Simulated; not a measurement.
This script for a single point in a Gaussian basis of CH6AsNSi2, SMILES [AsH2][SiH2]C1=N[SiH2]1 with the Python package of the program (0.2.0) holds a mistake.

`run_energy.py`
```python
"""Single point of CH6AsNSi2 in a Gaussian basis."""

import sys

import dft as az

params = {
    "basis": "6-31G*",
    "xc": "pbe",
    "dispersion": "d4",
}


def main() -> None:
    geometry = (
        az.Crystal.molecule()
        .atom("As", (0.1256, -0.3222, 2.3936))
        .atom("Si", (0.2602, -1.4288, 0.3735))
        .atom("C", (-0.0092, -0.2482, -1.0347))
        .atom("N", (0.0386, -0.0286, -2.4012))
        .atom("Si", (-0.2793, 1.3337, -1.5042))
        .atom("H", (-1.2185, 0.4724, 1.9022))
        .atom("H", (1.0319, 0.8758, 1.8757))
        .atom("H", (1.6381, -2.0157, 0.2711))
        .atom("H", (-0.7593, -2.4588, 0.3535))
        .atom("H", (0.918, 2.1247, -1.1216))
        .atom("H", (-1.6807, 1.6388, -1.0872))
    )

    calculation = (
        geometry.calculation()
        .basis(gaussian=params["basis"])
        .functional(params["xc"], dispersion=params["dispersion"])
    )
    print(calculation.to_yaml())
    try:
        rep = calculation.run(threads=1).report
    except az.DftError as error:
        sys.exit(f"{type(error).__name__}: {error}")

    print(f"E = {rep['energy_ev']:.6f} eV = {rep['free_energy_ev'] / 27.211386246:.7f} Ha")
    print("converged:", rep["converged"], " doubts:", rep["published_state_doubts"] or "none")

    field = rep["mean_field"]
    print("<S^2> =", round(abs(field["state"]["spin_squared"]), 4), " all-electron relativity setting:", field["relativity"])
    print("passes:", field["passes"])
    if "symmetry" in field:
        print("occupied orbitals by irrep:", field["symmetry"]["occupied"])


if __name__ == "__main__":
    main()
```

Running `python run_energy.py` prints:
```text
crystal:
  periodic: [false, false, false]
  atoms:
    - { symbol: As, position_ang: [0.1256, -0.3222, 2.3936] }
    - { symbol: Si, position_ang: [0.2602, -1.4288, 0.3735] }
    - { symbol: C, position_ang: [-0.0092, -0.2482, -1.0347] }
    - { symbol: "N", position_ang: [0.0386, -0.0286, -2.4012] }
    - { symbol: Si, position_ang: [-0.2793, 1.3337, -1.5042] }
    - { symbol: H, position_ang: [-1.2185, 0.4724, 1.9022] }
    - { symbol: H, position_ang: [1.0319, 0.8758, 1.8757] }
    - { symbol: H, position_ang: [1.6381, -2.0157, 0.2711] }
    - { symbol: H, position_ang: [-0.7593, -2.4588, 0.3535] }
    - { symbol: H, position_ang: [0.918, 2.1247, -1.1216] }
    - { symbol: H, position_ang: [-1.6807, 1.6388, -1.0872] }
basis:
  gaussian:
    orbitals: "6-31G*"
hamiltonian:
  xc: pbe
  dispersion: d4

Traceback (most recent call last):
  File "run_energy.py", line 52, in <module>
    main()
    ~~~~^^
  File "run_energy.py", line 41, in main
    print(f"E = {rep['energy_ev']:.6f} eV = {rep['free_energy_ev'] / 27.211386246:.7f} Ha")
                 ~~~^^^^^^^^^^^^^
KeyError: 'energy_ev'
```

Why does it end like this?

The fault: the report has no such key (the free energy stands under free_energy_ev). The change:

```diff
--- before
+++ after
@@ -40,3 +40,3 @@
 
-    print(f"E = {rep['energy_ev']:.6f} eV = {rep['free_energy_ev'] / 27.211386246:.7f} Ha")
+    print(f"E = {rep['free_energy_ev']:.6f} eV = {rep['free_energy_ev'] / 27.211386246:.7f} Ha")
     print("converged:", rep["converged"], " doubts:", rep["published_state_doubts"] or "none")
```

After the fix:

```console
$ python run_energy.py
crystal:
  periodic: [false, false, false]
  atoms:
    - { symbol: As, position_ang: [0.1256, -0.3222, 2.3936] }
    - { symbol: Si, position_ang: [0.2602, -1.4288, 0.3735] }
    - { symbol: C, position_ang: [-0.0092, -0.2482, -1.0347] }
    - { symbol: "N", position_ang: [0.0386, -0.0286, -2.4012] }
    - { symbol: Si, position_ang: [-0.2793, 1.3337, -1.5042] }
    - { symbol: H, position_ang: [-1.2185, 0.4724, 1.9022] }
    - { symbol: H, position_ang: [1.0319, 0.8758, 1.8757] }
    - { symbol: H, position_ang: [1.6381, -2.0157, 0.2711] }
    - { symbol: H, position_ang: [-0.7593, -2.4588, 0.3535] }
    - { symbol: H, position_ang: [0.918, 2.1247, -1.1216] }
    - { symbol: H, position_ang: [-1.6807, 1.6388, -1.0872] }
basis:
  gaussian:
    orbitals: "6-31G*"
hamiltonian:
  xc: pbe
  dispersion: d4

E = -79189.376577 eV = -2910.1559127 Ha
converged: True  doubts: none
<S^2> = 0.0  all-electron relativity setting: none
passes: {'evaluations': 16, 'products': 12}
occupied orbitals by irrep: [{'A': 40}, {'A': 40}]
```

Reading the output:
- Total energies depend on the basis set; only differences at equal settings carry meaning.
- The geometry is a force-field or estimated start, not a minimum of this method, and the basis set is short of its limit.
- It ran for 5.1 s on 1 thread of Arm Neoverse V1, with other jobs on the host, peak memory 0.22 GiB.
